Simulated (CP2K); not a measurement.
# C3H6OSn (SMILES C#[C][SnH2][O]C): GFN1-xTB

What is the energy difference between two shapes of C3H6OSn at GFN1-xTB? 

The results are computed with CP2K 2026.2.

1 further run of the same task is left out (set aside as unsound or not needed).

## 1. The system as given

C3H6OSn: 11 atoms, total charge 0, spin state singlet. SMILES: `C#[C][SnH2][O]C`. Geometry: a rough force-field guess. This is one conformer, not always the lowest.

Bond lengths: C1–C2 1.152 Å, C2–Sn3 2.074 Å, Sn3–O4 1.972 Å, O4–C5 1.384 Å, C1–H6 1.119 Å, Sn3–H7 1.806 Å, Sn3–H8 1.744 Å, C5–H9 1.051 Å, C5–H10 1.124 Å, C5–H11 1.141 Å. Some angles: C1–C2–Sn3 178.5°, C2–Sn3–O4 112.7°, Sn3–O4–C5 109.1°, C2–C1–H6 175.3°, C2–Sn3–H7 109.6°, C2–Sn3–H8 110.9°, O4–Sn3–H7 107.0°, O4–Sn3–H8 110.1°, O4–C5–H9 111.3°, O4–C5–H10 107.3°.

## 2. The energy at GFN1-xTB

mol.inp

```
&GLOBAL
   PROJECT_NAME mol
   RUN_TYPE ENERGY
   PRINT_LEVEL MEDIUM
&END

&FORCE_EVAL
   METHOD Quickstep
   &DFT
      CHARGE 0
      MULTIPLICITY 1
      &QS
         METHOD XTB
         EPS_DEFAULT 1.0E-10
         &XTB
            GFN_TYPE 1
            CHECK_ATOMIC_CHARGES F
         &END
      &END
      &POISSON
         PERIODIC NONE
         POISSON_SOLVER ANALYTIC
      &END
      &SCF
         SCF_GUESS ATOMIC
         EPS_SCF 1.0E-06
         MAX_SCF 80
         ADDED_MOS 8
         &DIAGONALIZATION
            ALGORITHM STANDARD
         &END
         &MIXING
            METHOD BROYDEN_MIXING
            ALPHA 0.2
            NBUFFER 8
         &END
         &SMEAR ON
            METHOD FERMI_DIRAC
            ELECTRONIC_TEMPERATURE [K] 300
         &END
      &END
      &PRINT
         &MOMENTS
            PERIODIC F
            REFERENCE COM
            MAX_MOMENT 1
         &END
         &MO ON
            ENERGIES T
            OCCUPATION_NUMBERS T
            NDIGITS 6
            &EACH
               QS_SCF 0
            &END
            ADD_LAST NUMERIC
         &END
         &HIRSHFELD OFF
         &END
      &END
   &END
   &SUBSYS
      &CELL
         ABC [angstrom] 12.9 11.6 13.4
         PERIODIC NONE
      &END
      &COORD
         C     -1.925100     0.510900     2.067700
         C     -1.038200     0.012900     1.527000
         Sn     0.563300    -0.919300     0.594700
         O      0.422500    -0.887500    -1.372400
         C      0.479700     0.424400    -1.808900
         H     -2.798300     1.046100     2.518100
         H      2.094900    -0.067400     1.029200
         H      0.741400    -2.560700     1.156300
         H      0.349800     0.486800    -2.849800
         H      1.492600     0.826000    -1.531300
         H     -0.317300     1.070800    -1.310000
      &END
      &TOPOLOGY
         &CENTER_COORDINATES
         &END
      &END
   &END
&END
```

The run is started by

```sh
$ OMP_NUM_THREADS=1 cp2k.psmp -i mol.inp -o mol.out
```

Log:

```text
CP2K| version string:                                       CP2K version 2026.2
[...]
 GLOBAL| Method name                                                        CP2K
[...]
 GLOBAL| Run type                                                         ENERGY
[...]
                             - Atoms:                                         11
[...]
                             - Spherical basis functions:                     37
[...]
 Number of electrons:                                                         28
[...]
     1 NoMix/Diag. 0.20E+00    0.0     1.28122760       -16.4895682493 -1.65E+01
[...]
    80 Broy./Diag. 0.20E+00    0.0     0.00000021       -16.6398096276  4.67E-07
  *** SCF run converged in    80 steps ***
[...]
  Fermi energy:                                                -0.28031737791357
[...]
 TB_DIPOLE| Moment [Debye]          0.18402704       0.97542871       2.23442600
 TB_DIPOLE| Derivative [a.u.]       0.00000000       0.00000000       0.00000000
[...]
 ENERGY| Total FORCE_EVAL ( QS ) energy [hartree]            -16.639809627579702
[...]
```

Run time: 0.62 s. Hardware: 1 thread of Arm Neoverse N1, shared host; peak memory 0.15 GiB.

## 3. The distorted shape at the same level

calc.inp

```
&GLOBAL
  PROJECT calc
  RUN_TYPE ENERGY
  PRINT_LEVEL MEDIUM
&END GLOBAL
&FORCE_EVAL
  METHOD Quickstep
  &DFT
    # Quickstep
    &QS
      METHOD XTB
      EPS_DEFAULT 1.0E-10
      &XTB
        GFN_TYPE 1
        CHECK_ATOMIC_CHARGES F
      &END XTB
    &END QS
    &POISSON
      PERIODIC NONE
      POISSON_SOLVER ANALYTIC
    &END POISSON
    &SCF
      SCF_GUESS ATOMIC
      EPS_SCF 1.0E-06
      MAX_SCF 80
      ADDED_MOS 8
      &DIAGONALIZATION
        ALGORITHM STANDARD
      &END DIAGONALIZATION
      &MIXING
        METHOD BROYDEN_MIXING
        ALPHA 0.2
        NBUFFER 8
      &END MIXING
      &SMEAR ON
        METHOD FERMI_DIRAC
        ELECTRONIC_TEMPERATURE [K] 300
      &END SMEAR
    &END SCF
    &PRINT
      &MOMENTS
        PERIODIC F
        REFERENCE COM
        MAX_MOMENT 1
      &END MOMENTS
      &MO ON
        ENERGIES T
        OCCUPATION_NUMBERS T
        NDIGITS 6
        &EACH
          QS_SCF 0
        &END EACH
        ADD_LAST NUMERIC
      &END MO
      &HIRSHFELD OFF
      &END HIRSHFELD
    &END PRINT
  &END DFT
  # structure
  &SUBSYS
    &CELL
      ABC 13.1 11.5 13.4
      PERIODIC NONE
    &END CELL
    &COORD
      C     -1.944958     0.337136     2.142771
      C     -0.950053     0.113468     1.509504
      Sn     0.517268    -1.002430     0.488603
      O      0.504745    -0.944832    -1.314464
      C      0.480768     0.403511    -1.858451
      H     -2.916101     1.084799     2.513817
      H      2.155094    -0.129988     0.878486
      H      0.600661    -2.456848     1.147144
      H      0.385722     0.596390    -2.874996
      H      1.513089     0.723238    -1.572696
      H     -0.428161     1.070761    -1.261526
    &END COORD
    &TOPOLOGY
      &CENTER_COORDINATES
      &END CENTER_COORDINATES
    &END TOPOLOGY
  &END SUBSYS
&END FORCE_EVAL
```

The run is started by

```sh
$ OMP_NUM_THREADS=1 cp2k.psmp -i calc.inp > calc.out 2>&1
```

Log:

```text
CP2K| version string:                                       CP2K version 2026.2
[...]
 GLOBAL| Method name                                                        CP2K
[...]
 GLOBAL| Run type                                                         ENERGY
[...]
                             - Atoms:                                         11
[...]
                             - Spherical basis functions:                     37
[...]
 Number of electrons:                                                         28
[...]
     1 NoMix/Diag. 0.20E+00    0.0     0.99638288       -16.4419851165 -1.64E+01
[...]
    65 Broy./Diag. 0.20E+00    0.0     0.00000097       -16.5806948248  2.21E-07
  *** SCF run converged in    65 steps ***
[...]
  Fermi energy:                                                -0.28096367855771
[...]
 TB_DIPOLE| Moment [Debye]         -0.09765525       0.49740008       1.14618781
 TB_DIPOLE| Derivative [a.u.]       0.00000000       0.00000000       0.00000000
[...]
 ENERGY| Total FORCE_EVAL ( QS ) energy [hartree]            -16.580694824812376
[...]
```

Run time: 0.58 s. Hardware: 1 thread of Arm Neoverse N1, shared host; peak memory 0.15 GiB.

## 4. What came out

Level: GFN1-xTB.

```
                                                  quantity         value
                                 first shape: total energy  -16.63981 Eh
    first shape: dipole moment (from atomic charges alone)        2.44 D
                                  first shape: HOMO energy     -12.04 eV
                                  first shape: LUMO energy      -6.73 eV
                                first shape: HOMO–LUMO gap       5.31 eV
                            first shape: dispersion energy  -9.26 kJ/mol
                             distorted shape: total energy  -16.58069 Eh
distorted shape: dipole moment (from atomic charges alone)        1.25 D
                              distorted shape: HOMO energy     -12.12 eV
                              distorted shape: LUMO energy      -6.75 eV
                            distorted shape: HOMO–LUMO gap       5.38 eV
                        distorted shape: dispersion energy  -9.32 kJ/mol
                    energy change with the atoms displaced      1.609 eV
```

**Reading.** With the atoms displaced the energy rises by 1.61 eV (155 kJ/mol). The first shape isn't relaxed at this level, so the change isn't measured from a minimum. The dipole (first shape) comes from point charges on the atoms alone, without atomic dipoles, so it is partial. The dipole (distorted shape) comes from point charges on the atoms alone, without atomic dipoles, so it is partial.
